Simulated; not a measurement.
# Two self-consistent states of MnCl2

Aim: solve MnCl2 (a structure type of another compound, with these elements put in) from each of its saved states, at one geometry and mesh, and see which is lowest and how they differ.

All numbers below are computed with an electronic-structure code (DFT, HSE06, plane waves, PAW).

**1. The structure**

It takes space group P4_2/mnm (No. 136, tetragonal). Conventional cell: a = 5.865 Å, b = 5.865 Å, c = 3.831 Å, α = 90.00°, β = 90.00°, γ = 90.00°. Around Mn (site symmetry mmm) lie 6 Cl at 2.51 to 2.53 Å. Cl (site symmetry m2m) is surrounded by 3 Mn at 2.51 to 2.53 Å.

Coordinates:

```xyz
6
Lattice="5.8646 0.0000 0.0000 0.0000 5.8646 0.0000 0.0000 0.0000 3.8308" Properties=species:S:1:pos:R:3 pbc="T T T"
Mn    0.0000    0.0000    0.0000
Mn    2.9323    2.9323    1.9154
Cl    1.7896    1.7896    0.0000
Cl    1.1427    4.7218    1.9154
Cl    4.0750    4.0750    0.0000
Cl    4.7218    1.1427    1.9154
```

The states: A, Mn1 up, Mn2 up (collinear spin); B, Mn1 down, Mn2 up (collinear spin).

**2. Run from state A**

Contents of input.yaml:

```yaml
crystal:
  lattice:
    - [5.86455797, 0.0, 0.0]
    - [0.0, 5.86455797, 0.0]
    - [0.0, 0.0, 3.83076964]
  atoms:
    - { symbol: Mn, position: [0.0, 0.0, 0.0], spin: 4.49 }
    - { symbol: Mn, position: [0.5, 0.5, 0.5], spin: 4.49 }
    - { symbol: Cl, position: [0.30515, 0.30515, 0.0] }
    - { symbol: Cl, position: [0.19485, 0.80515, 0.5] }
    - { symbol: Cl, position: [0.69485, 0.69485, 0.0] }
    - { symbol: Cl, position: [0.80515, 0.19485, 0.5] }
kpoints:
  mp_grid: { grid: [2, 2, 3], shift: [0, 0, 0] }
magnetization:
  spin_polarized: true
scf:
  occupations: { method: fermi_dirac, width: 0.0205 }
hamiltonian:
  pseudopotentials: { kind: paw }
  xc: hse06
basis:
  ecutwfc: 420
  fft_grid_basis: typed
output:
  forces: true
  stress: true
  eigenvalues: true
  bader: true
  populations: true
  elf: true
  write_potential: true
  volumetric_format: npy
  dos:
    e_range: [-12, 8]
    de: 0.05
    projected: { site_lists: { Cl: [Cl], Mn: [Mn] } }
    method: { smearing: { sigma: 0.1, scheme: gaussian } }
```

**4. Run from state B**

Changes to input.yaml since step 2:

```diff
@@ -6,4 +6,4 @@
   atoms:
-    - { symbol: Mn, position: [0.0, 0.0, 0.0], spin: 4.49 }
-    - { symbol: Mn, position: [0.5, 0.5, 0.5], spin: 4.49 }
+    - { symbol: Mn, position: [0.0, 0.0, 0.0], spin: -4.47 }
+    - { symbol: Mn, position: [0.5, 0.5, 0.5], spin: 4.47 }
     - { symbol: Cl, position: [0.30515, 0.30515, 0.0] }
@@ -18,2 +18,3 @@
   occupations: { method: fermi_dirac, width: 0.0205 }
+  lower_state_search: full
 hamiltonian:
```

(Steps that only read results are left out.)

What does the calculation give? Wanted: for each run, free energy; largest site moment; size of the net moment; gap; pressure; largest force.

**Answer**, as computed:

| state | free energy (meV/atom) | largest site moment (μB) | size of the net moment (μB/cell) | gap (eV) | pressure (GPa) | largest force (eV/Å) | SCF cycles |
| --- | --- | --- | --- | --- | --- | --- | --- |
| A | 13.7 | 4.49 | 10.00 | 4.22 | 2.8 | 0.15 | 27 |
| B | 0.0 | 4.47 | 0.00 | 4.77 | 2.3 | 0.17 | 28 |

What this shows: State B lies lowest, 13.7 meV per atom under state A. At the same volume their pressures differ by 0.5 GPa. Every run converged, so convergence alone does not show that a state is the lowest.

Caveats: hybrid functional on a coarse k mesh, so gap or metal on the mesh may not be true; the exchange threshold is loose for a stress; the SCF threshold is loose for a stress.

Of two timed runs behind this (inputs of 6 atoms), the shorter took 67 s of wall time and the longer 3 min, on 2 threads (processor not recorded). The program was a development build.
